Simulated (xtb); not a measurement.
# BNH3O2 (SMILES NB([O])O) at GFN0-xTB

Aim: the vertical doublet–quartet gap of BNH3O2 at GFN0-xTB, from 2 runs. 

Program for the calculation: xtb 6.7.1.

17 further runs of the same task are left out: 17 set aside as unsound or not needed.

### 1 The structure to begin with

BNH3O2 has 7 atoms, charge 0, and is taken as a doublet. SMILES: `NB([O])O`. Geometry: relaxed at GFN2-xTB. This is one conformer, not always the lowest.

Bond lengths: N1–B2 1.506 Å, B2–O3 1.288 Å, B2–O4 1.349 Å, N1–H5 1.012 Å, N1–H6 1.010 Å, O4–H7 0.956 Å. Angles: N1–B2–O3 106.4°, N1–B2–O4 117.0°, O3–B2–O4 136.4°, B2–N1–H5 113.7°, B2–N1–H6 114.1°, B2–O4–H7 114.3°, H5–N1–H6 110.5°.

### 2 Energy and gradient at GFN0-xTB

Input file .CHRG:

```
0
```

Input file .UHF:

```
1
```

Input file mol.coord:

```
$coord
     -1.515144612202      1.449079786886      0.187120680860  n
      0.325769886624     -0.717340036908      0.078555915001  b
      0.554275569614     -1.539219723030      2.357527826777  o
      1.406296387424     -1.205909829169     -2.178438481946  o
     -0.695060165899      3.165669203973      0.001398397332  h
     -2.666913787901      1.418088278442      1.709181690679  h
      2.590795619601     -2.570386577455     -2.155346028703  h
$end
```

Launch:

```sh
$ xtb --gfn0 --grad -- mol.coord | tee xtb.out
```

The log of the run:

```text
* xtb version 6.7.1
[...]
[WARNING] Please study the warnings concerning your input carefully
-1- prog_main_parseArguments: The use of '--gfn0' is discouraged, please use '--gfn 0' next time
########################################################################
[...]
          :  # basis functions                  22          :
[...]
          :  # electrons                        23          :
[...]
 Zeroth order Hamiltonian       ...        0 min,  0.000 sec ( 14.105%)
[...]
         ::                     SUMMARY                     ::
         :::::::::::::::::::::::::::::::::::::::::::::::::::::
         :: total energy             -12.493473067323 Eh    ::
         :: gradient norm              0.022342555410 Eh/a0 ::
         :: HOMO-LUMO gap              6.581847087231 eV    ::
         ::.................................................::
         :: H0 energy                -12.482646390341 Eh    ::
         :: repulsion energy           0.114498881468 Eh    ::
         :: electrostat energy        -0.090717618865 Eh    ::
         :: -> Gsolv                   0.000000000000 Eh    ::
         ::    -> Gsasa                0.000000000000 Eh    ::
         ::    -> Gshift               0.000000000000 Eh    ::
         :: dispersion energy         -0.001107479391 Eh    ::
         :: short-range corr.         -0.033500460195 Eh    ::
         :: add. restraining           0.000000000000 Eh    ::
         :: total charge              -0.000000000000 e     ::
         :::::::::::::::::::::::::::::::::::::::::::::::::::::
[...]
        12        1.0003           -0.4150541             -11.2942 (HOMO)
        13                         -0.1731756              -4.7123 (LUMO)
[...]
     #   Z          covCN         q      C6AA      α(0)
     1   7 n        2.560    -0.835    43.008     9.817
     2   5 b        2.412     0.366    31.326     9.768
     3   8 o        0.792    -0.314    19.984     5.997
     4   8 o        1.593    -0.352    19.826     6.021
     5   1 h        0.860     0.398     0.483     1.088
     6   1 h        0.860     0.416     0.451     1.052
     7   1 h        0.806     0.320     0.663     1.279
[...]
     #   Z sym  total        # sym  WBO       # sym  WBO       # sym  WBO
 ---------------------------------------------------------------------------
     1   7 n    3.111 --     6 h    0.965     5 h    0.960     2 b    0.780
                             3 o    0.375
     2   5 b    3.213 --     3 o    1.292     4 o    1.129     1 n    0.780
     3   8 o    1.773 --     2 b    1.292     1 n    0.375
     4   8 o    2.214 --     2 b    1.129     7 h    0.971
     5   1 h    0.972 --     1 n    0.960
     6   1 h    0.983 --     1 n    0.965
     7   1 h    0.987 --     4 o    0.971
 ---------------------------------------------------------------------------
[...]
          | TOTAL ENERGY              -12.493473067323 Eh   |
          | GRADIENT NORM               0.022342555410 Eh/α |
          | HOMO-LUMO GAP               6.581847087231 eV   |
           -------------------------------------------------
[...]
```

Standard error:

```text
normal termination of xtb
```

It took 0.043 s on 1 thread of Intel Xeon Platinum 8259CL at 2.50GHz (Skylake/Cascade Lake), shared host.

### 3 The quartet at the same level

Input file input.xyz:

```xyz
7
start
N     -0.80178000     0.76682000     0.09902000
B      0.17239000    -0.37960000     0.04157000
O      0.29331000    -0.81452000     1.24755000
O      0.74418000    -0.63814000    -1.15278000
H     -0.36781000     1.67520000     0.00074000
H     -1.41127000     0.75042000     0.90446000
H      1.37099000    -1.36019000    -1.14056000
```

Launch:

```sh
$ xtb input.xyz --json --uhf 3 --grad --gfn 0 > xtb.out
```

The log of the run, shortened:

```text
* xtb version 6.7.1
[...]
          :  # basis functions                  22          :
[...]
          :  # electrons                        23          :
[...]
 Zeroth order Hamiltonian       ...        0 min,  0.000 sec ( 12.261%)
[...]
         ::                     SUMMARY                     ::
         :::::::::::::::::::::::::::::::::::::::::::::::::::::
         :: total energy             -12.236824707437 Eh    ::
         :: gradient norm              0.060470657189 Eh/a0 ::
         :: HOMO-LUMO gap              0.046247125351 eV    ::
         ::.................................................::
         :: H0 energy                -12.225998030458 Eh    ::
         :: repulsion energy           0.114498881471 Eh    ::
         :: electrostat energy        -0.090717618865 Eh    ::
         :: -> Gsolv                   0.000000000000 Eh    ::
         ::    -> Gsasa                0.000000000000 Eh    ::
         ::    -> Gshift               0.000000000000 Eh    ::
         :: dispersion energy         -0.001107479391 Eh    ::
         :: short-range corr.         -0.033500460195 Eh    ::
         :: add. restraining           0.000000000000 Eh    ::
         :: total charge              -0.000000000000 e     ::
         :::::::::::::::::::::::::::::::::::::::::::::::::::::
[...]
        13        0.7098           -0.1731756              -4.7123 (HOMO)
        14        0.2902           -0.1714761              -4.6661 (LUMO)
[...]
          | TOTAL ENERGY              -12.236824707437 Eh   |
          | GRADIENT NORM               0.060470657189 Eh/α |
          | HOMO-LUMO GAP               0.046247125351 eV   |
           -------------------------------------------------
[...]
```

Standard error:

```text
normal termination of xtb
```

Wall time 0.044 s (1 thread of Intel Xeon Platinum 8259CL at 2.50GHz (Skylake/Cascade Lake), shared host).

### 4 Results

At GFN0-xTB:

| quantity | value |
| --- | --- |
| doublet: total energy | -12.49347 Eh |
| doublet: dipole moment | 1.28 D |
| doublet: HOMO energy (partly filled) | -11.29 eV |
| doublet: LUMO energy | -4.71 eV |
| doublet: dispersion energy | -2.91 kJ/mol |
| doublet: largest force on an atom | 0.703 eV/Å |
| doublet: mean polarisability (D4 model) | 35.0 bohr³ |
| quartet: total energy | -12.23682 Eh |
| quartet: dipole moment | 6.45 D |
| quartet: HOMO energy (partly filled) | -4.71 eV |
| quartet: LUMO energy | -4.67 eV |
| quartet: dispersion energy | -2.91 kJ/mol |
| quartet: largest force on an atom | 1.795 eV/Å |
| quartet: mean polarisability (D4 model) | 35.0 bohr³ |
| vertical energy of the quartet above the doublet | 6.984 eV |

In words: The method runs without spin polarisation, so open shells lack the exchange term that lowers high spin: such gaps come out too high and can have the wrong sign. The largest force (doublet) is 0.70 eV/Å: the shape isn't a stationary point for this species at this level. At this shape the quartet lies 6.98 eV (674 kJ/mol) above the doublet.
